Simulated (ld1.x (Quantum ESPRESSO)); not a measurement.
# Pseudopotential generation for gold: PAW, PBEsol

Aim: build the potential from the settings below, then test how well it stands in for the atom: other configurations, scattering, ghost states and the plane-wave cutoff that it needs.

Method: ld1.x (Quantum ESPRESSO) 7.5, PBEsol, scalar-relativistic.

## (1) Settings

Typed settings, in words:

```
element                 : gold (Au, Z = 79)
type                    : PAW
frozen core             : [Xe] 4f14
valence charge          : 11
reference configuration : 5d8 6s0 6p0 (charge +3)
partial waves           : 6s (bound, empty): rcut 1.30, rcutus 1.75 bohr; 6s channel at -1.2 Ry: rcut 1.30, rcutus 1.75 bohr; 6p (bound, empty): rcut 1.55, rcutus 2.05 bohr; 6p channel at 1.15 Ry: rcut 1.55, rcutus 2.05 bohr; 5d (bound): rcut 1.05, rcutus 1.35 bohr; 5d channel at -2.2 Ry: rcut 1.05, rcutus 1.35 bohr
local potential         : all-electron potential smoothed inside 1.85 bohr (lloc = -1)
core correction         : Bessel-smoothed model core, default radius (core density twice the valence density)
augmentation charge     : PSQ, inside the norm-conserving radii
```

## (2) The generation run

The input, Au.in:

```
 &input
   title='Au', zed=79., rel=1, dft='PBESOL', iswitch=3,
   config='[Xe] 4f14 5d8 6s0 6p0',
   nld=3, rlderiv=2.25, eminld=-5.0, emaxld=5.0, deld=0.02
 /
 &inputp
   pseudotype=3, lpaw=.true., tm=.true., lloc=-1, rcloc=1.85,
   nlcc=.true., new_core_ps=.true.,
   which_augfun='PSQ', rmatch_augfun_nc=.true.,
   file_pseudopw='Au.UPF', file_wfcaegen='ae.wfc', file_wfcncgen='nc.wfc', file_beta='beta', file_chi='chi', file_wfcusgen='us.wfc'
 /
6
6S  1  0   0.00   0.00  1.30  1.75  0.0
6S  1  0   0.00  -1.20  1.30  1.75  0.0
6P  2  1   0.00   0.00  1.55  2.05  0.0
6P  2  1   0.00   1.15  1.55  2.05  0.0
5D  3  2   8.00   0.00  1.05  1.35  0.0
5D  3  2   0.00  -2.20  1.05  1.35  0.0
 &test
   configts(1)='5d8 6s0 6p0'
 /
```

Run with:

```
ld1.x < Au.in > Au.out
```

The output, Au.out (without the banner and most projector matrices):

```text
     Program LD1 v.7.5
     --------------------------- All-electron run ----------------------------

     Au
     scalar relativistic calculation

     atomic number is 79.00
     dft =PBESOL   lsd =0 sic =0 latt =0  beta=0.20 tr2=1.0E-14
     Exchange-correlation= PBESOL
                           (   1   4  10   8   0   0   0)
     mesh =1279 r(mesh) = 100.03820 a.u. xmin = -7.00 dx = 0.01250
     1 Ry =  13.60569312 eV, c = 137.03599908

     n l     nl                  e(Ry)          e(Ha)          e(eV)
     1 0     1S 1( 2.00)     -5938.4597     -2969.2299    -80796.8605
     2 0     2S 1( 2.00)     -1050.0102      -525.0051    -14286.1164
     2 1     2P 1( 6.00)      -908.0817      -454.0408    -12355.0807
     3 0     3S 1( 2.00)      -249.8733      -124.9367     -3399.7000
     3 1     3P 1( 6.00)      -208.7174      -104.3587     -2839.7445
     4 0     4S 1( 2.00)       -56.3173       -28.1586      -766.2355
     4 1     4P 1( 6.00)       -42.8233       -21.4116      -582.6402
     3 2     3D 1(10.00)      -164.7741       -82.3870     -2241.8655
     5 0     5S 1( 2.00)       -10.6365        -5.3183      -144.7173
     5 1     5P 1( 6.00)        -7.0342        -3.5171       -95.7048
     4 2     4D 1(10.00)       -26.6350       -13.3175      -362.3882
     4 3     4F 1(14.00)        -8.6584        -4.3292      -117.8031
     5 2     5D 1( 8.00)        -2.9883        -1.4941       -40.6577
     6 0     6S 1( 0.00)        -2.4435        -1.2218       -33.2461
     6 1     6P 1( 0.00)        -1.7265        -0.8632       -23.4898

     final scf error:  9.4E-15 reached in  31 iterations

     Etot =  -38008.483989 Ry,  -19004.241994 Ha, -517131.769222 eV

     Ekin =   42535.633780 Ry,   21267.816890 Ha,  578726.780000 eV
     Encl =  -94396.970635 Ry,  -47198.485318 Ha,-1284336.214206 eV
     Eh   =   14564.565982 Ry,    7282.282991 Ha,  198161.015223 eV
     Exc  =    -711.713115 Ry,    -355.856558 Ha,   -9683.350239 eV

     normalization and overlap integrals

     s(1S/1S) =  1.000000  <r> =   0.0169  <r2> =    0.0004  r(max) =   0.0104
     s(2S/2S) =  1.000000  <r> =   0.0711  <r2> =    0.0060  r(max) =   0.0604
     s(2P/2P) =  1.000000  <r> =   0.0643  <r2> =    0.0050  r(max) =   0.0501
     s(3S/3S) =  1.000000  <r> =   0.1839  <r2> =    0.0387  r(max) =   0.1704
     s(3P/3P) =  1.000000  <r> =   0.1852  <r2> =    0.0398  r(max) =   0.1683
     s(4S/4S) =  1.000000  <r> =   0.4071  <r2> =    0.1870  r(max) =   0.3841
     s(4P/4P) =  1.000000  <r> =   0.4337  <r2> =    0.2137  r(max) =   0.4038
     s(3D/3D) =  1.000000  <r> =   0.1677  <r2> =    0.0329  r(max) =   0.1378
     s(5S/5S) =  1.000000  <r> =   0.9235  <r2> =    0.9563  r(max) =   0.8441
     s(5P/5P) =  1.000000  <r> =   1.0619  <r2> =    1.2727  r(max) =   0.9446
     s(4D/4D) =  1.000000  <r> =   0.4585  <r2> =    0.2429  r(max) =   0.4088
     s(4F/4F) =  1.000000  <r> =   0.4983  <r2> =    0.3008  r(max) =   0.3746
     s(5D/5D) =  1.000000  <r> =   1.4331  <r2> =    2.3749  r(max) =   1.1830
     s(6S/6S) =  1.000000  <r> =   2.2698  <r2> =    5.7533  r(max) =   2.0504
     s(6P/6P) =  1.000000  <r> =   2.7827  <r2> =    8.6561  r(max) =   2.5044

     ------------------------ End of All-electron run ------------------------

     --------------------- Generating PAW atomic setup --------------------

      Generating local potential from pseudized AE potential:
      Matching radius rcloc =   1.8500

      Local pseudo, rcloc= 1.832 Estimated cut-off energy=     6.96 Ry

      Computing core charge for nlcc:

       r > 1.04 : true rho core
      Core charge pseudized with two Bessel functions
      Integrated core pseudo-charge :  19.08
      Wfc-us  6S rcutus= 1.743  Estimated cut-off energy=    39.17 Ry
      Wfc-us  6S rcutus= 1.743  Estimated cut-off energy=    14.46 Ry
      Wfc-us  6P rcutus= 2.025  Estimated cut-off energy=    16.89 Ry
      Wfc-us  6P rcutus= 2.025  Estimated cut-off energy=    20.58 Ry
      Wfc-us  5D rcutus= 1.357  Estimated cut-off energy=    61.40 Ry
      Wfc-us  5D rcutus= 1.357  Estimated cut-off energy=    63.13 Ry

     Required augmentation: PSQ   radius:    2.050000

     Q pseudized with Bessel functions
     Expected ecutrho=     353.5445 due to l1=  2   l2=  2

     Estimated PAW energy = -759.596130 Ryd

     The PAW screened D coefficients
     4.61777     0.07801     0.00000     0.00000     0.00000     0.00000
     0.07801     0.42576     0.00000     0.00000     0.00000     0.00000
     0.00000     0.00000     0.17439     0.39228     0.00000     0.00000
     0.00000     0.00000     0.39228     0.73395     0.00000     0.00000
     0.00000     0.00000     0.00000     0.00000    -1.02040    -0.74249
     0.00000     0.00000     0.00000     0.00000    -0.74249    -0.54045

     The PAW descreened D coefficients (US)
    -4.66739    -2.74435     0.00000     0.00000     0.00000     0.00000
    -2.74435     1.20869     0.00000     0.00000     0.00000     0.00000
     0.00000     0.00000     0.98926     1.25886     0.00000     0.00000
     0.00000     0.00000     1.25886     1.59753     0.00000     0.00000
     0.00000     0.00000     0.00000     0.00000    -1.41165    -1.02310
     0.00000     0.00000     0.00000     0.00000    -1.02310    -0.74167

     ------------------- End of pseudopotential generation -------------------

     [... the all-electron block is printed once more ...]


     Computing logarithmic derivative in   2.25201

       Warning: n=1, l=0 expected 0 nodes, found 1
       Setting wfc to zero for this iteration
       (This warning will only be printed once per wavefunction)

       Zero norm: self consistency problem; state:  2 (l=  0, j=0.0)

       Warning: n=2, l=1 expected 0 nodes, found 1
       Setting wfc to zero for this iteration
       (This warning will only be printed once per wavefunction)

       Zero norm: self consistency problem; state:  3 (l=  1, j=0.0)
     Computing logarithmic derivative in   2.25201
     Computing the partial wave expansion
     R is outside the sphere for l=    0 j= 0.00
     R is outside the sphere for l=    0 j= 0.00
     R is outside the sphere for l=    1 j= 0.00
     R is outside the sphere for l=    1 j= 0.00
     R is outside the sphere for l=    2 j= 0.00
     R is outside the sphere for l=    2 j= 0.00

     ---------------------- Testing the pseudopotential ----------------------

     Au
     scalar relativistic calculation

     atomic number is 79.00   valence charge is 11.00
     dft = SLA  PW   PSX  PSC   lsd =0 sic =0 latt =0  beta=0.20 tr2=1.0E-14
     mesh =1279 r(mesh) = 100.03820 xmin = -7.00 dx = 0.01250

     n l     nl             e AE (Ry)        e PS (Ry)    De AE-PS (Ry)
     3 2     5D   1( 8.00)       -2.98828       -2.98830        0.00001
     1 0     6S   1( 0.00)       -2.44354       -2.44354        0.00000
     2 1     6P   1( 0.00)       -1.72646       -1.72646        0.00000

     eps = 3.4E-17  iter =  4

     Etot =  -38008.483989 Ry,  -19004.241994 Ha, -517131.769222 eV
     Etotps =  -759.596174 Ry,    -379.798087 Ha,  -10334.832444 eV

     Ekin =     151.277881 Ry,      75.638940 Ha,    2058.240421 eV
     Encl =    -239.501188 Ry,    -119.750594 Ha,   -3258.579666 eV
     Ehrt =      40.340221 Ry,      20.170111 Ha,     548.856673 eV
     Ecxc =    -711.713088 Ry,    -355.856544 Ha,   -9683.349871 eV
     (Ecc =     -43.702419 Ry,     -21.851209 Ha,    -594.601696 eV)

     ---------------------- End of pseudopotential test ----------------------
```

Run time: 3.7 s. Hardware: 1 thread of Neoverse-V1, shared host. This counts the later configuration tests of the new file too.

Partial waves on a coarse radial grid (AE all-electron, PS pseudo):

```csv
r (bohr),6s AE,6s PS
0.103,0.1195,0.3554
0.205,-0.0008,0.6699
0.308,-0.2621,0.9171
0.410,-0.1394,1.0697
0.513,0.1278,1.1203
0.615,0.3303,1.0707
0.718,0.4092,0.9342
0.820,0.3750,0.7361
0.923,0.2634,0.4995
1.025,0.1116,0.2553
1.128,-0.0557,0.0210
1.230,-0.2169,-0.1836
1.332,-0.3627,-0.3533
1.435,-0.4886,-0.4888
1.538,-0.5910,-0.5925
1.640,-0.6691,-0.6695
1.743,-0.7262,-0.7262
1.845,-0.7632,-0.7632
1.948,-0.7834,-0.7834
2.050,-0.7890,-0.7890
2.153,-0.7826,-0.7826
2.255,-0.7665,-0.7665
2.358,-0.7428,-0.7428
2.460,-0.7136,-0.7136
2.562,-0.6803,-0.6803
2.665,-0.6440,-0.6440
```

## (3) Testing the new file in other configurations

The input, Au.test.in:

```
 &input
   title='Au', zed=79., rel=1, dft='PBESOL', iswitch=2,
   config='[Xe] 4f14 5d8 6s0 6p0'
 /
 &test
   file_pseudo='Au.UPF', nconf=8,
   configts(1)='5d8 6s0 6p0',
   configts(2)='5d10 6s1 6p0',
   configts(3)='5d10 6s0 6p0',
   configts(4)='5d9 6s0 6p0',
   configts(5)='5d9 6s2 6p0',
   configts(6)='5d9 6s1 6p0',
   configts(7)='5d10 6s0.5 6p0',
   configts(8)='5d9 6s1 6p1'
 /
```

Run with:

```
ld1.x < Au.test.in > Au.test.out
```

Au.test.out, the pseudopotential blocks, each with the warnings that came before it:

```text
     Warning: n=1, l=0 expected 0 nodes, found 1
     Warning: n=2, l=1 expected 0 nodes, found 1
     ---------------------- Testing the pseudopotential ----------------------

     Au
     scalar relativistic calculation

     atomic number is 79.00   valence charge is 11.00
     dft =SLA  PW   PSX  PSC   lsd =0 sic =0 latt =0  beta=0.20 tr2=1.0E-14
     mesh =1279 r(mesh) = 100.03820 xmin = -7.00 dx = 0.01250

     n l     nl             e AE (Ry)        e PS (Ry)    De AE-PS (Ry)
     3 2     5D   1( 8.00)       -2.98828       -2.98830        0.00001
     1 0     6S   1( 0.00)       -2.44354       -2.44354        0.00000
     2 1     6P   1( 0.00)       -1.72646       -1.72646        0.00000

     eps = 2.0E-17  iter =  4

     Etot =  -38008.483989 Ry,  -19004.241994 Ha, -517131.769223 eV
     Etotps =  -759.596174 Ry,    -379.798087 Ha,  -10334.832444 eV

     Ekin =     151.277881 Ry,      75.638940 Ha,    2058.240422 eV
     Encl =    -239.501188 Ry,    -119.750594 Ha,   -3258.579667 eV
     Ehrt =      40.340221 Ry,      20.170111 Ha,     548.856673 eV
     Ecxc =    -711.713088 Ry,    -355.856544 Ha,   -9683.349871 eV
     (Ecc =     -43.702419 Ry,     -21.851209 Ha,    -594.601696 eV)

     ---------------------- End of pseudopotential test ----------------------

     BEWARE! Errors in PS-KS equations
     ---------------------- Testing the pseudopotential ----------------------

     Au
     [...]
     n l     nl             e AE (Ry)        e PS (Ry)    De AE-PS (Ry)
     3 2     5D   1(10.00)       -0.50724       -1.12001        0.61277  !
     1 0     6S   1( 1.00)       -0.42628       -0.42628        0.00000
     2 1     6P   1( 0.00)       -0.05160       -0.05160        0.00000

     eps = 7.8E-16  iter = 30

     Etot =  -38013.230814 Ry,  -19006.615407 Ha, -517196.353070 eV
     Etotps =  -764.062636 Ry,    -382.031318 Ha,  -10395.601750 eV
     dEtot_ae =      -4.746825 Ry
     dEtot_ps =      -4.466462 Ry,   Delta E=      -0.280364 Ry

     [...]
     ---------------------- End of pseudopotential test ----------------------

     ---------------------- Testing the pseudopotential ----------------------

     Au
     [...]
     n l     nl             e AE (Ry)        e PS (Ry)    De AE-PS (Ry)
     3 2     5D   1(10.00)       -1.12868       -1.12001       -0.00867  !
     1 0     6S   1( 0.00)       -0.97196       -0.97196        0.00000
     2 1     6P   1( 0.00)       -0.48608       -0.48608        0.00000

     eps = 1.2E-15  iter = 10

     Etot =  -38012.537066 Ry,  -19006.268533 Ha, -517186.914144 eV
     Etotps =  -763.636354 Ry,    -381.818177 Ha,  -10389.801883 eV
     dEtot_ae =      -4.053077 Ry
     dEtot_ps =      -4.040179 Ry,   Delta E=      -0.012898 Ry

     [...]
     ---------------------- End of pseudopotential test ----------------------

     ---------------------- Testing the pseudopotential ----------------------

     Au
     [...]
     n l     nl             e AE (Ry)        e PS (Ry)    De AE-PS (Ry)
     3 2     5D   1( 9.00)       -2.01124       -2.00312       -0.00811  !
     1 0     6S   1( 0.00)       -1.67248       -1.67248        0.00000
     2 1     6P   1( 0.00)       -1.06545       -1.06545        0.00000

     eps = 7.8E-16  iter =  7

     Etot =  -38010.976112 Ry,  -19005.488056 Ha, -517165.676280 eV
     Etotps =  -762.084099 Ry,    -381.042050 Ha,  -10368.682387 eV
     dEtot_ae =      -2.492123 Ry
     dEtot_ps =      -2.487925 Ry,   Delta E=      -0.004198 Ry

     [...]
     ---------------------- End of pseudopotential test ----------------------

     BEWARE! Errors in PS-KS equations
     Warning: n=3, l=2 expected 0 nodes, found 1
     ---------------------- Testing the pseudopotential ----------------------

     Au
     [...]
     n l     nl             e AE (Ry)        e PS (Ry)    De AE-PS (Ry)
     3 2     5D   1( 9.00)       -0.65941       -2.00312        1.34371  !
     1 0     6S   1( 2.00)       -0.49323       -0.49323        0.00000
     2 1     6P   1( 0.00)       -0.07741       -0.07741        0.00000

     eps = 9.9E-15  iter = 33

     Etot =  -38013.107863 Ry,  -19006.553931 Ha, -517194.680231 eV
     Etotps =  -763.070553 Ry,    -381.535277 Ha,  -10382.103781 eV
     dEtot_ae =      -4.623874 Ry
     dEtot_ps =      -3.474379 Ry,   Delta E=      -1.149495 Ry

     [...]
     ---------------------- End of pseudopotential test ----------------------

     BEWARE! Errors in PS-KS equations
     ---------------------- Testing the pseudopotential ----------------------

     Au
     [...]
     n l     nl             e AE (Ry)        e PS (Ry)    De AE-PS (Ry)
     3 2     5D   1( 9.00)       -1.30155       -2.00312        0.70157  !
     1 0     6S   1( 1.00)       -1.05805       -1.05805        0.00000
     2 1     6P   1( 0.00)       -0.53816       -0.53816        0.00000

     eps = 7.7E-15  iter = 15

     Etot =  -38012.337452 Ry,  -19006.168726 Ha, -517184.198260 eV
     Etotps =  -763.142149 Ry,    -381.571074 Ha,  -10383.077888 eV
     dEtot_ae =      -3.853463 Ry
     dEtot_ps =      -3.545975 Ry,   Delta E=      -0.307488 Ry

     [...]
     ---------------------- End of pseudopotential test ----------------------

     BEWARE! Errors in PS-KS equations
     ---------------------- Testing the pseudopotential ----------------------

     Au
     [...]
     n l     nl             e AE (Ry)        e PS (Ry)    De AE-PS (Ry)
     3 2     5D   1(10.00)       -0.80784       -1.12001        0.31217  !
     1 0     6S   1( 0.50)       -0.69146       -0.69146        0.00000
     2 1     6P   1( 0.00)       -0.25666       -0.25666        0.00000

     eps = 6.5E-15  iter = 19

     Etot =  -38012.952200 Ry,  -19006.476100 Ha, -517192.562334 eV
     Etotps =  -763.982086 Ry,    -381.991043 Ha,  -10394.505815 eV
     dEtot_ae =      -4.468211 Ry
     dEtot_ps =      -4.385912 Ry,   Delta E=      -0.082299 Ry

     [...]
     ---------------------- End of pseudopotential test ----------------------

     BEWARE! Errors in PS-KS equations
     ---------------------- Testing the pseudopotential ----------------------

     Au
     [...]
     n l     nl             e AE (Ry)        e PS (Ry)    De AE-PS (Ry)
     3 2     5D   1( 9.00)       -0.80869       -2.00312        1.19443  !
     1 0     6S   1( 1.00)       -0.60217       -0.60217        0.00000
     2 1     6P   1( 1.00)       -0.15298       -0.15298        0.00000

     eps = 9.8E-15  iter = 39

     Etot =  -38012.675221 Ry,  -19006.337610 Ha, -517188.793837 eV
     Etotps =  -762.839252 Ry,    -381.419626 Ha,  -10378.956767 eV
     dEtot_ae =      -4.191232 Ry
     dEtot_ps =      -3.243078 Ry,   Delta E=      -0.948154 Ry

     [...]
     ---------------------- End of pseudopotential test ----------------------
```

5 tests gave no usable energy difference (5d10 6s1 6p0; 5d9 6s2 6p0; 5d9 6s1 6p0; 5d10 6s0.5 6p0; others).

The tests as a table, with energies relative to 5d8 6s0 6p0.

```csv
valence configuration,charge,ΔE all-electron (eV),error AE − PS (meV)
5d10 6s0 6p0,+1,-55.145,-175
5d9 6s0 6p0,+2,-33.907,-57
```

## (4) Does it scatter like the atom?

Taken from the files of the generation run. The phase is arctan(r·u′/u) with u = r·R, unwrapped, with energies in Ry. A pole is an energy at which the radial function vanishes at the test radius. The pseudo phase is shifted by a multiple of π to meet the all-electron one at the reference energy. Levels narrower than the energy grid can be missing from the poles. Left out: s, where the overlap operator is not positive , so their phases aren't trusted. The last column is the largest difference on the grid between −1 and +1 Ry.

| channel | radius (bohr) | reference (Ry) | poles AE | poles PS | window around the reference with phases within 0.05 rad (Ry) | largest difference near zero (rad) |
| --- | --- | --- | --- | --- | --- | --- |
| p | 2.25 | -1.73 | 3.07 | 3.08 | above -4.8 | 0.001 |
| d | 2.25 | -2.99 | -2.42 | -2.42 | the whole range | 0.003 |

Phases (rad) along the scan:

```
E (Ry)    d AE    d PS    p AE    p PS
 -5.00   1.267   1.267   1.319   1.414
 -4.48   1.204   1.204   1.287   1.309
 -3.96   1.061   1.061   1.246   1.255
 -3.44   0.397   0.396   1.190   1.194
 -2.92  -1.266  -1.266   1.106   1.108
 -2.40  -1.576  -1.576   0.966   0.966
 -1.88  -1.686  -1.686   0.694   0.694
 -1.36  -1.757  -1.757   0.125   0.125
 -0.84  -1.823  -1.823  -0.616  -0.615
 -0.32  -1.901  -1.901  -1.046  -1.045
  0.20  -2.011  -2.012  -1.252  -1.252
  0.72  -2.201  -2.203  -1.366  -1.366
  1.24  -2.593  -2.598  -1.438  -1.438
  1.76  -3.340  -3.349  -1.488  -1.488
  2.28  -3.978  -3.984  -1.526  -1.526
  2.80  -4.279  -4.282  -1.557  -1.556
  3.32  -4.429  -4.431  -1.583  -1.583
  3.84  -4.518  -4.519  -1.607  -1.606
  4.36  -4.576  -4.577  -1.631  -1.629
  4.88  -4.618  -4.619  -1.654  -1.651
```

## (5) Cutoff and ghost test in a Bessel basis

A separate test, outside the generator: the pseudo-atom's Hamiltonian at the reference potential is diagonalised in spherical Bessel functions j_l(qr) that vanish at 20 bohr, with q² up to the cutoff.

No cutoffs are read. The overlap operator is not positive in s (lowest eigenvalue -0.008), so the test is not defined there. Ghost test: ghost state, bound below the all-electron valence or empty levels of the same l: p at -70.6 eV (s not tested).

## (6) Results

| quantity | value |
| --- | --- |
| cutoffs | not determined |
| bound ghosts | p at -70.58 eV |
| largest test error (AE − PS) | -175 meV, for 5d10 6s0 6p0 (5 tests unsolved) |
| largest phase difference near zero energy, channels read | 0.003 rad |
| lowest eigenvalue of the overlap (Bessel basis) | -0.008 (s) |
| density cutoff estimated by the generator | 354 Ry |

What this shows: A bound ghost (p) makes it unfit for use: electrons can fall into a state that the atom doesn't have. The overlap operator is not positive definite in s, so a plane-wave run would break down once the basis is large enough. By total energies transferability is poor: the largest error is 175 meV on 55.1 eV, for 5d10 6s0 6p0. Of the tests 5 gave no usable energy difference, which is a warning in itself. No cutoffs are read. Near zero energy the phases of the channels with partial waves that could be evaluated agree within 0.003 rad. All of this concerns the isolated atom, not yet a solid.
